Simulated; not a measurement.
Born–Oppenheimer molecular dynamics of a periodic cell of 21 atoms, Cd₂H₁₁N₄Cl₄ (host CdH6N2Cl2, host structure C2, one H atom removed), cell charge -1. It goes on from the last frame of an earlier run, with new velocities.

Level of theory: DFT LDA, scalar-relativistic, plane waves, PAW. Settings: accuracy low, cutoff 420 eV, k mesh 2x2x2, fermi-dirac smearing 0.05 eV, no spin polarisation.

* ensemble: NVT, Langevin thermostat
* time step: 0.5 fs
* steps asked: 270
* set temperature: 1120 K
* friction: 0.05 /fs
* seed: 282584

Frames 5 fs apart, positions in Å, forces in eV/Å.

Velocities at 60.0 fs (Å/ps):

```
Cd -0.97 -0.42 -1.22
H 24.39 44.89 19.69
H -19.07 -34.71 -9.17
H 39.93 -9.85 -43.10
H 8.64 41.67 -2.94
H -20.29 -10.39 -13.94
N 1.25 7.11 1.97
N -1.86 -8.13 9.11
Cl 5.61 2.04 8.15
Cl 3.16 -1.06 -6.42
Cd 0.12 2.21 4.54
H 14.26 -46.42 -19.98
H 12.61 34.92 -15.69
H 15.49 -6.07 -21.85
H -29.79 -37.04 4.71
H -2.04 19.52 21.53
H 27.25 -54.20 -27.89
N -8.73 -1.03 -8.26
N 13.76 -6.20 6.93
Cl 8.48 -2.49 8.35
Cl 1.63 -2.61 -8.05
```

```xyz
21
Lattice="4.3585 -4.2183 0.0000 4.3585 4.2183 0.0000 -0.2882 0.0000 8.1759" Properties=species:S:1:pos:R:3:forces:R:3 time_fs=60.0 energy_less_start_eV=0.333 T=935
Cd 4.067 4.652 -0.048 0.38 0.46 0.83
H 6.373 0.173 4.683 -0.79 2.46 2.39
H 1.837 -0.385 -1.201 -0.42 -1.09 0.04
H 5.919 0.022 -0.729 1.00 -0.28 1.48
H 2.711 0.431 -0.227 0.09 0.08 1.06
H 2.256 0.409 3.874 0.04 -2.35 0.39
N 1.758 0.447 -0.608 1.36 0.52 -1.58
N 6.721 -0.468 4.065 -1.92 -2.57 -2.42
Cl 4.575 -2.235 2.357 -0.16 -0.59 -0.66
Cl 4.616 2.083 1.845 0.05 -0.36 -0.89
Cd 4.310 3.468 3.805 -0.50 0.14 0.53
H 5.449 -0.108 9.045 0.35 0.50 0.84
H 2.293 -1.150 3.048 0.41 0.33 2.04
H 5.792 -0.897 3.667 2.48 0.44 0.29
H 2.511 -1.065 4.989 -0.48 0.77 -2.86
H 1.648 1.129 6.798 -0.48 0.49 0.37
H 6.129 -1.270 8.225 0.38 -1.53 0.05
N 2.075 -0.674 4.000 0.71 1.55 0.47
N 6.189 -0.282 8.353 -1.94 1.50 -2.40
Cl 3.904 -1.450 6.674 -0.50 -0.52 -0.04
Cl 4.282 2.225 6.478 -0.04 0.05 0.06
21
Lattice="4.3585 -4.2183 0.0000 4.3585 4.2183 0.0000 -0.2882 0.0000 8.1759" Properties=species:S:1:pos:R:3:forces:R:3 time_fs=65.0 energy_less_start_eV=0.658 T=826
Cd 4.065 4.655 -0.047 1.16 0.88 1.02
H 6.579 0.314 4.823 -0.71 -2.35 -2.19
H 1.773 -0.449 -1.168 0.34 0.73 0.48
H 6.257 -0.023 -0.752 -1.51 0.11 0.10
H 2.697 0.583 -0.145 -0.64 -0.74 0.30
H 2.198 0.287 3.880 0.85 1.93 0.61
N 1.770 0.469 -0.624 1.24 -0.25 -0.38
N 6.693 -0.526 4.111 3.65 3.79 4.41
Cl 4.578 -2.229 2.403 -0.09 -0.47 -0.58
Cl 4.636 2.075 1.832 -0.09 -0.38 -0.85
Cd 4.305 3.465 3.829 -1.29 -0.05 0.05
H 5.491 -0.269 9.125 0.48 0.53 -0.70
H 2.350 -1.072 3.156 1.02 -1.54 -1.93
H 6.007 -0.918 3.587 -3.16 -1.01 -1.87
H 2.323 -1.159 4.774 1.26 -0.54 1.83
H 1.597 1.250 6.889 -0.53 -0.05 -0.58
H 6.359 -1.464 8.203 -0.30 3.54 0.74
N 2.008 -0.674 3.980 -1.67 0.58 -0.22
N 6.227 -0.316 8.371 0.47 -4.21 -0.39
Cl 3.938 -1.453 6.708 -0.55 -0.71 -0.03
Cl 4.284 2.228 6.434 0.06 0.21 0.17
21
Lattice="4.3585 -4.2183 0.0000 4.3585 4.2183 0.0000 -0.2882 0.0000 8.1759" Properties=species:S:1:pos:R:3:forces:R:3 time_fs=70.0 energy_less_start_eV=0.589 T=729
Cd 4.061 4.665 -0.044 1.77 1.19 0.80
H 6.626 0.233 4.737 -1.36 1.24 0.42
H 1.812 -0.421 -1.111 0.22 -0.76 -0.57
H 6.280 -0.025 -0.705 -1.19 -0.67 -0.15
H 2.622 0.553 -0.059 0.14 0.13 0.18
H 2.144 0.391 4.029 0.08 -2.09 -0.28
N 1.781 0.473 -0.636 -0.47 0.94 0.06
N 6.705 -0.562 4.159 0.11 -1.96 -1.28
Cl 4.578 -2.232 2.435 -0.26 -0.31 -0.60
Cl 4.638 2.065 1.810 -0.16 -0.38 -0.87
Cd 4.285 3.459 3.837 -1.67 -0.26 -0.04
H 5.558 -0.261 9.123 0.08 0.50 -0.08
H 2.474 -1.214 3.102 -1.51 1.82 2.31
H 6.030 -0.931 3.434 0.34 1.17 1.17
H 2.366 -1.159 4.821 -0.55 0.87 -0.70
H 1.437 1.263 6.858 0.33 -0.39 0.24
H 6.593 -1.263 8.419 1.04 -4.42 -0.29
N 1.896 -0.674 3.983 4.76 -0.06 -0.93
N 6.274 -0.377 8.389 -1.25 4.01 0.29
Cl 3.953 -1.451 6.698 -0.54 -0.72 -0.02
Cl 4.285 2.225 6.405 0.08 0.16 0.35
21
Lattice="4.3585 -4.2183 0.0000 4.3585 4.2183 0.0000 -0.2882 0.0000 8.1759" Properties=species:S:1:pos:R:3:forces:R:3 time_fs=75.0 energy_less_start_eV=0.757 T=872
Cd 4.067 4.680 -0.041 1.56 1.27 0.63
H 6.417 0.345 4.743 0.84 -2.78 -1.68
H 1.831 -0.567 -1.035 -0.31 2.00 -0.25
H 6.106 -0.169 -0.666 0.53 -1.23 0.58
H 2.607 0.453 -0.045 -0.01 0.57 0.19
H 2.233 0.272 3.982 -0.22 0.84 -0.72
N 1.776 0.463 -0.649 0.09 -3.31 1.21
N 6.704 -0.598 4.156 -2.61 3.04 1.95
Cl 4.557 -2.247 2.454 -0.23 -0.35 -0.63
Cl 4.613 2.065 1.776 -0.21 -0.36 -0.70
Cd 4.263 3.458 3.835 -1.66 -0.01 -0.21
H 5.559 -0.281 9.084 0.80 0.09 0.37
H 2.429 -1.164 3.419 2.54 -2.64 -4.05
H 5.926 -0.705 3.471 0.70 -0.06 0.18
H 2.389 -0.938 4.839 -0.70 -0.52 0.95
H 1.463 1.249 6.912 0.41 0.70 -1.31
H 6.735 -1.490 8.531 -1.39 2.72 -0.60
N 1.857 -0.677 3.983 1.32 2.70 4.19
N 6.344 -0.418 8.406 -1.13 -2.23 -0.31
Cl 3.950 -1.462 6.681 -0.48 -0.51 0.00
Cl 4.286 2.218 6.401 0.14 0.06 0.22
21
Lattice="4.3585 -4.2183 0.0000 4.3585 4.2183 0.0000 -0.2882 0.0000 8.1759" Properties=species:S:1:pos:R:3:forces:R:3 time_fs=80.0 energy_less_start_eV=0.362 T=1284
Cd 4.080 4.703 -0.037 1.52 1.54 0.18
H 6.256 0.195 4.552 0.18 2.70 2.55
H 1.823 -0.489 -1.103 -0.38 -0.21 -0.68
H 6.080 -0.501 -0.506 -1.33 0.47 -1.86
H 2.559 0.307 -0.007 0.09 0.67 0.34
H 2.368 0.267 3.741 -0.86 -0.88 0.39
N 1.749 0.421 -0.627 0.51 -1.05 0.96
N 6.689 -0.607 4.206 -2.44 -0.96 -1.18
Cl 4.518 -2.261 2.459 -0.34 -0.33 -0.72
Cl 4.585 2.071 1.773 -0.01 -0.38 -0.42
Cd 4.229 3.456 3.837 0.19 0.21 -0.17
H 5.756 -0.251 9.235 0.88 -0.11 -0.29
H 2.526 -1.348 3.274 -1.45 1.28 2.03
H 5.882 -0.550 3.538 1.01 -1.64 -0.94
H 2.277 -0.854 4.965 0.16 -0.29 -0.39
H 1.593 1.193 6.914 0.43 0.61 -0.69
H 6.714 -1.342 8.466 1.55 -4.44 0.96
N 1.924 -0.671 3.999 3.47 -0.02 -1.78
N 6.421 -0.446 8.436 -2.89 3.18 1.46
Cl 3.951 -1.479 6.668 -0.31 -0.42 0.23
Cl 4.283 2.214 6.411 0.05 0.07 -0.01
21
Lattice="4.3585 -4.2183 0.0000 4.3585 4.2183 0.0000 -0.2882 0.0000 8.1759" Properties=species:S:1:pos:R:3:forces:R:3 time_fs=85.0 energy_less_start_eV=0.007 T=1412
Cd 4.104 4.746 -0.030 1.10 1.37 0.14
H 6.247 0.264 4.735 1.09 -1.70 -0.61
H 1.726 -0.411 -1.242 0.04 -1.24 0.06
H 6.077 -0.654 -0.494 0.27 1.04 1.15
H 2.625 0.267 0.032 -1.46 0.10 -1.14
H 2.496 0.161 3.648 0.13 1.38 0.40
N 1.748 0.375 -0.596 2.70 2.33 -0.76
N 6.644 -0.638 4.260 -3.52 2.16 0.03
Cl 4.479 -2.259 2.445 -0.18 -0.45 -0.72
Cl 4.548 2.077 1.760 0.02 -0.39 -0.11
Cd 4.184 3.446 3.852 1.59 0.22 -0.30
H 6.040 -0.192 9.360 -0.94 0.40 0.43
H 2.513 -1.357 3.421 -0.02 -0.84 0.39
H 5.997 -0.660 3.412 0.84 -0.35 0.93
H 2.108 -0.820 4.999 1.01 -0.15 0.48
H 1.688 1.180 6.851 -0.29 -1.19 1.80
H 6.717 -1.568 8.681 0.17 2.98 -0.06
N 2.032 -0.655 4.004 -1.13 -0.46 -1.01
N 6.487 -0.459 8.493 -1.48 -4.84 -1.17
Cl 3.945 -1.477 6.675 -0.10 -0.46 0.32
Cl 4.295 2.203 6.414 0.16 0.08 -0.25
21
Lattice="4.3585 -4.2183 0.0000 4.3585 4.2183 0.0000 -0.2882 0.0000 8.1759" Properties=species:S:1:pos:R:3:forces:R:3 time_fs=90.0 energy_less_start_eV=0.409 T=1420
Cd 4.117 4.787 -0.016 1.32 1.64 0.18
H 6.428 0.035 4.956 -1.50 2.44 1.45
H 1.563 -0.407 -1.301 0.57 -0.17 1.01
H 6.190 -0.530 -0.363 -2.32 -0.22 -2.10
H 2.549 0.178 -0.005 1.15 -0.66 0.70
H 2.636 0.131 3.602 -0.01 -0.32 0.45
N 1.779 0.365 -0.603 -1.23 0.17 -1.88
N 6.579 -0.632 4.285 1.16 -2.87 -1.66
Cl 4.425 -2.250 2.437 -0.04 -0.61 -0.74
Cl 4.513 2.081 1.753 0.12 -0.32 0.12
Cd 4.133 3.440 3.869 2.28 0.02 -0.23
H 6.110 -0.041 9.381 -0.30 -0.13 -0.59
H 2.451 -1.588 3.679 0.31 0.46 -0.67
H 6.175 -0.778 3.369 -1.40 0.71 0.30
H 2.120 -0.817 5.020 0.74 0.81 -0.21
H 1.737 1.145 6.957 0.24 0.54 0.09
H 6.788 -1.332 8.836 2.04 -6.31 1.88
N 2.111 -0.663 3.994 -1.68 -0.98 0.69
N 6.534 -0.505 8.547 -1.53 6.25 1.06
Cl 3.948 -1.467 6.682 -0.12 -0.60 0.36
Cl 4.313 2.188 6.415 0.20 0.15 -0.21
21
Lattice="4.3585 -4.2183 0.0000 4.3585 4.2183 0.0000 -0.2882 0.0000 8.1759" Properties=species:S:1:pos:R:3:forces:R:3 time_fs=95.0 energy_less_start_eV=0.557 T=1512
Cd 4.128 4.836 -0.002 1.48 1.60 -0.02
H 6.380 0.098 5.120 -0.61 -1.24 -2.42
H 1.576 -0.390 -1.300 0.22 -1.06 -0.79
H 6.069 -0.513 -0.359 1.57 -0.56 1.40
H 2.602 0.068 -0.046 -0.31 -0.58 0.00
H 2.666 0.097 3.483 -0.50 -1.61 0.55
N 1.807 0.340 -0.643 1.48 3.13 0.36
N 6.541 -0.624 4.322 -0.63 0.52 0.76
Cl 4.384 -2.242 2.425 0.11 -0.63 -0.75
Cl 4.496 2.100 1.741 0.18 -0.49 0.25
Cd 4.081 3.442 3.887 2.70 0.03 -0.08
H 6.102 0.006 9.358 -0.03 -0.31 0.23
H 2.386 -1.681 3.740 0.64 0.58 -0.38
H 6.073 -0.768 3.382 -0.61 0.99 1.78
H 2.365 -0.611 5.068 0.12 -0.21 -1.96
H 1.956 1.219 7.052 -1.02 -1.54 0.39
H 7.010 -1.539 9.002 -1.04 2.71 -1.00
N 2.189 -0.702 4.001 -1.32 1.26 1.88
N 6.585 -0.492 8.592 -2.48 -2.14 -0.43
Cl 3.940 -1.452 6.680 0.01 -0.49 0.42
Cl 4.327 2.177 6.413 0.06 0.04 -0.20
21
Lattice="4.3585 -4.2183 0.0000 4.3585 4.2183 0.0000 -0.2882 0.0000 8.1759" Properties=species:S:1:pos:R:3:forces:R:3 time_fs=100.0 energy_less_start_eV=0.065 T=1672
Cd 4.147 4.880 0.019 1.36 1.57 0.05
H 5.950 0.099 4.888 1.00 0.08 0.66
H 1.478 -0.476 -1.286 1.09 1.27 0.26
H 6.187 -0.608 -0.224 -1.12 -0.38 -1.68
H 2.698 -0.086 -0.169 -1.55 0.10 -0.28
H 2.623 -0.055 3.432 -0.10 0.80 -1.42
N 1.861 0.360 -0.681 1.47 -1.05 0.34
N 6.511 -0.618 4.395 -2.87 0.61 -0.50
Cl 4.372 -2.258 2.405 0.10 -0.56 -0.64
Cl 4.489 2.112 1.729 0.51 -0.41 0.78
Cd 4.039 3.444 3.907 2.37 0.02 -0.16
H 6.002 -0.219 9.470 0.91 -0.01 -0.61
H 2.536 -1.629 3.642 0.27 -0.19 0.45
H 5.857 -0.641 3.581 0.61 -0.67 -0.04
H 2.670 -0.456 4.844 1.18 -0.24 3.15
H 2.173 1.105 7.029 -1.22 -0.52 -0.39
H 7.010 -1.454 8.928 -0.32 0.88 -0.36
N 2.213 -0.738 4.039 -2.62 -0.20 -2.24
N 6.608 -0.501 8.641 -1.19 -0.64 2.33
Cl 3.917 -1.443 6.687 0.13 -0.56 0.51
Cl 4.329 2.166 6.388 -0.01 0.09 -0.20
21
Lattice="4.3585 -4.2183 0.0000 4.3585 4.2183 0.0000 -0.2882 0.0000 8.1759" Properties=species:S:1:pos:R:3:forces:R:3 time_fs=105.0 energy_less_start_eV=0.808 T=1402
Cd 4.166 4.923 0.036 0.81 1.18 0.28
H 5.732 0.055 4.903 1.67 0.19 0.80
H 1.473 -0.365 -1.188 -0.42 -1.63 -1.76
H 6.252 -0.666 -0.351 0.68 0.65 1.53
H 2.673 -0.233 -0.157 -1.57 1.21 -0.68
H 2.578 -0.060 3.352 -0.89 -0.42 0.47
N 1.919 0.368 -0.692 2.55 0.26 2.19
N 6.421 -0.612 4.465 -2.83 0.54 -0.71
Cl 4.378 -2.288 2.385 0.15 -0.54 -0.53
Cl 4.507 2.134 1.736 0.63 -0.33 0.94
Cd 4.005 3.443 3.922 1.23 -0.12 0.06
H 6.054 -0.408 9.461 -1.78 0.54 2.67
H 2.769 -1.635 3.604 -1.46 1.41 1.11
H 5.716 -0.698 3.684 1.18 -0.82 -0.22
H 2.949 -0.482 4.896 -2.28 -1.13 -1.62
H 2.293 0.906 6.857 -0.94 0.03 0.28
H 7.034 -1.498 8.706 0.19 0.16 0.66
N 2.215 -0.769 4.058 3.32 0.47 -0.13
N 6.626 -0.545 8.699 -0.40 -1.10 -5.67
Cl 3.881 -1.420 6.707 0.34 -0.66 0.53
Cl 4.353 2.156 6.342 -0.17 0.09 -0.18
```

Of the whole run (135 fs, mean temperature of the second half 1197 K): A run of 0.14 ps of so small a system gives no equilibrium averages. Limits of this set-up: low accuracy level, charged cell in a uniform background, uncorrected.

The run took 29 min on 1 thread of Arm Neoverse V1 (shared host), peak memory 0.61 GiB.
